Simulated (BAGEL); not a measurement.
# singlet Si2NH5F+: a chain of runs

Aim: a single-point energy (singlet Si2NH5F+, HF/def2-SVP), then a single-point energy (doublet Si2NH5F, NEVPT2(3,3)/def2-SVP) of FH5NSi2. 

The calculation is run with BAGEL 1.2.2.

### Step 1. The molecule

Si2NH5F+ has 9 atoms, charge +1, and is taken as a singlet. SMILES of the parent species: `F[SiH2]N[SiH2]`. One bond was lengthened or shortened from a relaxed shape. That shape belongs to the parent species and isn't relaxed for this state.

Bond lengths: F1–Si2 1.600 Å, Si2–N3 1.712 Å, N3–Si4 1.736 Å, Si2–H5 1.258 Å, Si2–H6 1.477 Å, N3–H7 1.012 Å, Si4–H8 1.489 Å, Si4–H9 1.494 Å. Some angles: F1–Si2–N3 112.4°, Si2–N3–Si4 128.4°, F1–Si2–H5 106.1°, F1–Si2–H6 106.9°, N3–Si2–H5 109.2°, N3–Si2–H6 108.5°, Si2–N3–H7 115.7°, Si4–N3–H7 115.2°, N3–Si4–H8 106.6°, N3–Si4–H9 109.5°.

### Step 2. A single-point energy at HF/def2-SVP (density fitting with svp-jkfit) (run 1)

The input, input.json:

```json
{ "bagel": [

{
  "title": "molecule",
  "basis": "svp",
  "df_basis": "svp-jkfit",
  "angstrom": "true",
  "geometry": [
    { "atom": "F", "xyz": [   -1.648546,    1.310232,   -1.330896 ] },
    { "atom": "Si", "xyz": [   -0.158346,    1.224932,   -0.753996 ] },
    { "atom": "N", "xyz": [    0.371154,   -0.390068,   -0.552096 ] },
    { "atom": "Si", "xyz": [    0.153254,   -1.432268,    0.818804 ] },
    { "atom": "H", "xyz": [    0.576300,    1.799100,   -1.598800 ] },
    { "atom": "H", "xyz": [   -0.173146,    1.881132,    0.569704 ] },
    { "atom": "H", "xyz": [    0.730054,   -0.840868,   -1.383596 ] },
    { "atom": "H", "xyz": [   -0.116646,   -0.548668,    1.987104 ] },
    { "atom": "H", "xyz": [    1.391454,   -2.239368,    1.033604 ] }
  ]
},
{ "title": "hf", "charge": 1 },
{ "title": "print", "file": "orbitals.molden", "orbitals": "true" }

]}
```

The run is started by

```sh
$ BAGEL_NUM_THREADS=1 BAGEL input.json > input.out
```

The log of the run:

```text
* using 1 threads per process

  ===============================================================
  ===============================================================

  *** Geometry ***

  { "atom" : "F", "xyz" : [     -3.115300,      2.475980,     -2.515029 ] },
  { "atom" : "Si", "xyz" : [     -0.299231,      2.314786,     -1.424846 ] },
  { "atom" : "N", "xyz" : [      0.701379,     -0.737122,     -1.043310 ] },
  { "atom" : "Si", "xyz" : [      0.289608,     -2.706594,      1.547315 ] },
  { "atom" : "H", "xyz" : [      1.089049,      3.399806,     -3.021294 ] },
  { "atom" : "H", "xyz" : [     -0.327199,      3.554824,      1.076585 ] },
  { "atom" : "H", "xyz" : [      1.379602,     -1.589010,     -2.614618 ] },
  { "atom" : "H", "xyz" : [     -0.220429,     -1.036832,      3.755082 ] },
  { "atom" : "H", "xyz" : [      2.629467,     -4.231792,      1.953228 ] },

  Number of auxiliary basis functions:      500

  Since a DF basis is specified, we compute 2- and 3-index integrals:
    o Being stored without compression. Storage requirement is 0.032 GB

  Number of basis functions:       89
  Number of electrons      :       49

    * METHOD: MOLECULE                             0.30

  *** RHF ***

  === Nuclear Repulsion ===
   218.2838357233

      * DIIS with orbital gradients will be used.

  === RHF iteration (svp) ===
      0       -733.88960625          0.01828470           0.11
      1       -734.04636196          0.01176891           0.10
      2       -734.11982806          0.00135292           0.10
      3       -734.12140385          0.00041602           0.10
      4       -734.12150943          0.00013603           0.10
      5       -734.12152812          0.00004583           0.10
      6       -734.12153154          0.00001797           0.10
      7       -734.12153230          0.00000533           0.09
      8       -734.12153236          0.00000132           0.09
      9       -734.12153236          0.00000070           0.10
     10       -734.12153236          0.00000023           0.09
     11       -734.12153236          0.00000010           0.10
     12       -734.12153236          0.00000004           0.09
     13       -734.12153236          0.00000002           0.09
     14       -734.12153236          0.00000001           0.09
    * SCF iteration converged.

    * Permanent dipole moment:
           (   -1.114436,     2.768696,    -1.431983) a.u.

    * METHOD: HF                                   1.67

    * METHOD: PRINT                                0.02

  ===============================================================
```

Wall time 2.1 s (1 thread of Arm Neoverse V1, shared host); peak memory 0.13 GiB.

### Step 3. Doublet neutral Si2NH5F: the energy at NEVPT2(3,3)/def2-SVP (density fitting with svp-jkfit) (run 2)

The input, nevpt2.json:

```json
{ "bagel" : [

{
  "title" : "molecule",
  "basis" : "svp",
  "df_basis" : "svp-jkfit",
  "angstrom" : true,
  "geometry" : [
    { "atom" : "F", "xyz" : [   -1.648546,    1.310232,   -1.330896 ] },
    { "atom" : "Si", "xyz" : [   -0.158346,    1.224932,   -0.753996 ] },
    { "atom" : "N", "xyz" : [    0.371154,   -0.390068,   -0.552096 ] },
    { "atom" : "Si", "xyz" : [    0.153254,   -1.432268,    0.818804 ] },
    { "atom" : "H", "xyz" : [    0.576300,    1.799100,   -1.598800 ] },
    { "atom" : "H", "xyz" : [   -0.173146,    1.881132,    0.569704 ] },
    { "atom" : "H", "xyz" : [    0.730054,   -0.840868,   -1.383596 ] },
    { "atom" : "H", "xyz" : [   -0.116646,   -0.548668,    1.987104 ] },
    { "atom" : "H", "xyz" : [    1.391454,   -2.239368,    1.033604 ] }
  ]
},
{
  "title" : "hf",
  "charge" : 1
},
{
  "title" : "casscf",
  "nstate" : 1,
  "nact" : 3,
  "nclosed" : 23,
  "nspin" : 1,
  "active" : [18, 25, 34],
  "maxiter" : 200,
  "natocc" : true
},
{
  "title" : "nevpt2",
  "nstate" : 1,
  "nact" : 3,
  "nclosed" : 23,
  "nspin" : 1,
  "active" : [18, 25, 34],
  "maxiter" : 200,
  "natocc" : true,
  "ncore" : 12
},
{
  "title" : "print",
  "file" : "orbitals.molden",
  "orbitals" : true
}

]}
```

The run is started by

```sh
$ BAGEL_NUM_THREADS=1 BAGEL nevpt2.json > nevpt2.out
```

The log of the run:

```text
* using 1 threads per process

  ===============================================================
  ===============================================================

  *** Geometry ***

  { "atom" : "F", "xyz" : [     -3.115300,      2.475980,     -2.515029 ] },
  { "atom" : "Si", "xyz" : [     -0.299231,      2.314786,     -1.424846 ] },
  { "atom" : "N", "xyz" : [      0.701379,     -0.737122,     -1.043310 ] },
  { "atom" : "Si", "xyz" : [      0.289608,     -2.706594,      1.547315 ] },
  { "atom" : "H", "xyz" : [      1.089049,      3.399806,     -3.021294 ] },
  { "atom" : "H", "xyz" : [     -0.327199,      3.554824,      1.076585 ] },
  { "atom" : "H", "xyz" : [      1.379602,     -1.589010,     -2.614618 ] },
  { "atom" : "H", "xyz" : [     -0.220429,     -1.036832,      3.755082 ] },
  { "atom" : "H", "xyz" : [      2.629467,     -4.231792,      1.953228 ] },

  Number of auxiliary basis functions:      500

  Since a DF basis is specified, we compute 2- and 3-index integrals:
    o Being stored without compression. Storage requirement is 0.032 GB

  Number of basis functions:       89
  Number of electrons      :       49

    * METHOD: MOLECULE                             0.27

  *** RHF ***

  === Nuclear Repulsion ===
   218.2838357233

      * DIIS with orbital gradients will be used.

  === RHF iteration (svp) ===
      0       -733.88960625          0.01828470           0.10
      1       -734.04636196          0.01176891           0.09
      2       -734.11982806          0.00135292           0.09
      3       -734.12140385          0.00041602           0.09
      4       -734.12150943          0.00013603           0.09
      5       -734.12152812          0.00004583           0.09
      6       -734.12153154          0.00001797           0.10
      7       -734.12153230          0.00000533           0.09
      8       -734.12153236          0.00000132           0.09
      9       -734.12153236          0.00000070           0.09
     10       -734.12153236          0.00000023           0.10
     11       -734.12153236          0.00000010           0.10
     12       -734.12153236          0.00000004           0.10
     13       -734.12153236          0.00000002           0.10
     14       -734.12153236          0.00000001           0.10
    * SCF iteration converged.

    * Permanent dipole moment:
           (   -1.114436,     2.768696,    -1.431983) a.u.

    * METHOD: HF                                   1.64

  ---------------------------
      CASSCF calculation
  ---------------------------

    ==== Active orbitals : =====
         Orbital 18
         Orbital 25
         Orbital 34
    ============================

    * nstate   :      1
    * nclosed  :     23
    * nact     :      3
    * nvirt    :     63
  === CASSCF iteration (svp) ===

    * Using the second-order algorithm

      0  0      -734.37262885     1.11e-02      0.04

      1  0      -734.40492565     6.65e-04      0.59

      2  0      -734.40503962     1.20e-05      0.62

      3  0      -734.40518199     4.09e-05      0.41

      4  0      -734.40590745     1.61e-04      0.46

      5  0      -734.41153009     5.83e-04      0.57

      6  0      -734.41714899     7.93e-04      0.56

      7  0      -734.42083162     2.39e-04      0.76

      8  0      -734.42115057     1.19e-04      0.76

      9  0      -734.42116646     3.93e-05      0.81

     10  0      -734.42116681     1.52e-05      0.82

     11  0      -734.42116685     5.70e-06      0.78

     12  0      -734.42116686     2.10e-06      0.76

     13  0      -734.42116686     7.72e-07      0.77

     14  0      -734.42116686     2.83e-07      0.74

     15  0      -734.42116686     1.04e-07      0.71

     16  0      -734.42116686     3.79e-08      0.67

     17  0      -734.42116686     1.39e-08      0.62

     18  0      -734.42116686     5.08e-09      0.46

    * Second-order optimization converged. *

     guess   0:   closed 1..                  open .1.

  === FCI iteration ===

      0  0      -734.40482585     7.04e-02      0.00
      1  0      -734.42112748     2.60e-03      0.00
      2  0      -734.42116681     7.90e-05      0.00
      3  0      -734.42116686     6.42e-06      0.00
      4  0      -734.42116686     3.14e-07      0.00
      5  0      -734.42116686     3.48e-08      0.00
      6  0      -734.42116686     4.06e-10      0.00
      7  0 *    -734.42116686     8.65e-16      0.00

     * ci vector, state   0, <S^2> = 0.7500
       2a.    -0.9970142635
       .a2    -0.0771542857

    * METHOD: CASSCF                              12.13

    * freezing 12 orbitals

  === DF-NEVPT2 calculation ===

    * 3-index integral transformation done
    * assembly done

      NEVPT2 correlation energy:   -0.5116756124      0.21

          (+0)     -0.3933674531
          (+0)'    -0.0496772769
          (+1)     -0.0145109389
          (+1)'    -0.0000129116
          (+2)     -0.0004311983
          (-1)     -0.0486768995
          (-1)'    -0.0000145135
          (-2)     -0.0049844206

      NEVPT2 total energy:       -734.9328424684

    * METHOD: NEVPT2                               0.40

    * METHOD: PRINT                                0.02

  ===============================================================
```

It took 15 s on 1 thread of Arm Neoverse V1, shared host; peak memory 0.14 GiB.

### Step 4. Results

```
                             quantity          value
     run 1, HF/def2-SVP: total energy  -734.12153 Eh
      run 1, HF/def2-SVP: HOMO energy      -17.77 eV
      run 1, HF/def2-SVP: LUMO energy       -6.83 eV
    run 1, HF/def2-SVP: HOMO–LUMO gap       10.94 eV
doublet neutral Si2NH5F: total energy  -734.93284 Eh
```
